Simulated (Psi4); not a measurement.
# InHF (SMILES [F][InH]): UBP86/def2-QZVP (density fitting, core potential, sweep point 5)

What is the vertical doublet–quartet gap of InHF at UBP86/def2-QZVP (density fitting, core potential, sweep point 5)? 

The results are computed with Psi4 1.11.

## (1) Starting point

InHF has 3 atoms, charge 0, and is taken as a doublet. As SMILES, `[F][InH]`. The coordinates come from a PBE0-D4/def2-TZVP relaxation.

Bond lengths: F1–In2 1.970 Å, In2–H3 1.779 Å. Angles: F1–In2–H3 113.8°.

## (2) The energy at UBP86/def2-QZVP (density fitting, core potential, sweep point 5)

calc.dat

```
memory 1.6 GB

molecule system {
  0 2
  F      1.088400     0.989500     0.694300
  In    -0.522500     0.355100    -0.244800
  H     -0.576900    -1.409400    -0.462800
  units angstrom
  symmetry c1
}

set {
  reference            uks
  puream               true
  scf_type             df
  dft_radial_points    99
  dft_spherical_points 590
  maxiter              150
}

E = energy("bp86/def2-QZVP")
```

On the command line:

```console
$ psi4 -i calc.dat -o calc.out -n 1
```

calc.out:

```text
[...]
    !!!  WARNING: ECP capability is in beta. Please check occupations closely.  !!!
[...]
  Running in c1 symmetry.
[...]
  Nuclear repulsion =   58.542473673905171
[...]
  Multiplicity = 2
[...]
  Nalpha       = 16
  Nbeta        = 15
[...]
    Number of basis functions: 169
[...]
   @DF-UKS iter   1:  -290.50698184740304   -7.74580e-01   4.85179e-03 DIIS/ADIIS
[...]
   @DF-UKS iter  10:  -290.74515268706944   -4.11354e-08   7.27918e-07 DIIS
[...]
   @S^2 Observed:                7.538316333E-01
[...]
    Orbital Energies [Eh]
    ---------------------
    Alpha Occupied:
       1A    -24.211164     2A     -4.497175     3A     -2.942430
       4A     -2.936038     5A     -2.932509     6A     -1.001438
       7A     -0.708712     8A     -0.705177     9A     -0.702580
      10A     -0.700704    11A     -0.695701    12A     -0.397919
      13A     -0.321821    14A     -0.306155    15A     -0.300682
      16A     -0.203945
    Alpha Virtual:
      17A     -0.101806    18A     -0.037323    19A      0.007583
      20A      0.029300    21A      0.043050    22A      0.045440
      23A      0.070967    24A      0.078960    25A      0.094890
[...]
  @DF-UKS Final Energy:  -290.74515268706944
   => Energetics <=
    Nuclear Repulsion Energy =             58.5424736739051710
    One-Electron Energy =                -592.2103088740029762
    Two-Electron Energy =                 270.5725205357406367
    DFT Exchange-Correlation Energy =     -27.6498380227122951
    Empirical Dispersion Energy =           0.0000000000000000
    VV10 Nonlocal Energy =                  0.0000000000000000
    Total Energy =                       -290.7451526870694352
[...]
 Multipole Moments:
 ------------------------------------------------------------------------------------
     Multipole            Electronic (a.u.)      Nuclear  (a.u.)        Total (a.u.)
 ------------------------------------------------------------------------------------
 L = 1.  Multiply by 2.5417464519 to convert [e a0] to [Debye]
 Dipole X            :        -17.1728137           16.1020080           -1.0708057
 Dipole Y            :         -3.2449880            3.0069949           -0.2379930
 Dipole Z            :         -0.0000001           -0.0000000           -0.0000001
 Magnitude           :                                                    1.0969347
[...]
```

It took 17 s on 1 thread of Intel Xeon Platinum 8488C (Sapphire Rapids), shared host; peak memory 0.94 GiB.

## (3) The quartet, same level

job.in

```
memory 1600 MB

molecule m {
  0 4
  F      1.088400     0.989500     0.694300
  In    -0.522500     0.355100    -0.244800
  H     -0.576900    -1.409400    -0.462800
  units angstrom
  symmetry c1
}

set {
  basis def2-QZVP
  reference uks
  puream true
  scf_type df
  dft_radial_points 99
  dft_spherical_points 590
  maxiter 150
}

energy_value = energy("bp86")
print_variables()
```

On the command line:

```console
$ psi4 -n 1 job.in job.out
```

job.out:

```text
[...]
    !!!  WARNING: ECP capability is in beta. Please check occupations closely.  !!!
[...]
  Running in c1 symmetry.
[...]
  Nuclear repulsion =   58.542473673905171
[...]
  Multiplicity = 4
[...]
  Nalpha       = 17
  Nbeta        = 14
[...]
    Number of basis functions: 169
[...]
   @DF-UKS iter   1:  -290.35803623389245   -6.25634e-01   4.11118e-03 DIIS/ADIIS
[...]
   @DF-UKS iter  11:  -290.54955696718844   -6.88448e-09   7.64397e-07 DIIS
[...]
   @S^2 Observed:                3.754991669E+00
[...]
    Orbital Energies [Eh]
    ---------------------
    Alpha Occupied:
       1A    -24.295117     2A     -4.516817     3A     -2.960742
       4A     -2.957264     5A     -2.951472     6A     -1.077925
       7A     -0.735718     8A     -0.725952     9A     -0.720603
      10A     -0.718533    11A     -0.717965    12A     -0.463276
      13A     -0.400782    14A     -0.373912    15A     -0.367434
      16A     -0.238380    17A     -0.125190
    Alpha Virtual:
      18A     -0.063886    19A     -0.014669    20A      0.006467
      21A      0.034430    22A      0.035261    23A      0.056759
      24A      0.057001    25A      0.079582    26A      0.088714
[...]
  @DF-UKS Final Energy:  -290.54955696718844
   => Energetics <=
    Nuclear Repulsion Energy =             58.5424736739051710
    One-Electron Energy =                -590.9784182200121450
    Two-Electron Energy =                 269.4744783390636940
    DFT Exchange-Correlation Energy =     -27.5880907601451497
    Empirical Dispersion Energy =           0.0000000000000000
    VV10 Nonlocal Energy =                  0.0000000000000000
    Total Energy =                       -290.5495569671884368
[...]
 Multipole Moments:
 ------------------------------------------------------------------------------------
     Multipole            Electronic (a.u.)      Nuclear  (a.u.)        Total (a.u.)
 ------------------------------------------------------------------------------------
 L = 1.  Multiply by 2.5417464519 to convert [e a0] to [Debye]
 Dipole X            :        -16.6278009           16.1020080           -0.5257929
 Dipole Y            :         -3.5323528            3.0069949           -0.5253578
 Dipole Z            :          0.0000001           -0.0000000            0.0000001
 Magnitude           :                                                    0.7432759
[...]
```

Wall time 18 s (1 thread of Intel Xeon Platinum 8488C (Sapphire Rapids), shared host); peak memory 0.94 GiB.

## (4) Results

At UBP86/def2-QZVP (density fitting, core potential, sweep point 5):

```
                                        quantity          value
                           doublet: total energy  -290.74515 Eh
                          doublet: dipole moment         2.79 D
     doublet: HOMO energy (highest over α and β)       -5.55 eV
      doublet: LUMO energy (lowest over α and β)       -4.46 eV
                                   doublet: ⟨S²⟩          0.754
                           quartet: total energy  -290.54956 Eh
                          quartet: dipole moment         1.89 D
     quartet: HOMO energy (highest over α and β)       -3.41 eV
                                   quartet: ⟨S²⟩          3.755
vertical energy of the quartet above the doublet       5.322 eV
```

In words: At this shape the quartet lies 5.32 eV (514 kJ/mol) above the doublet.
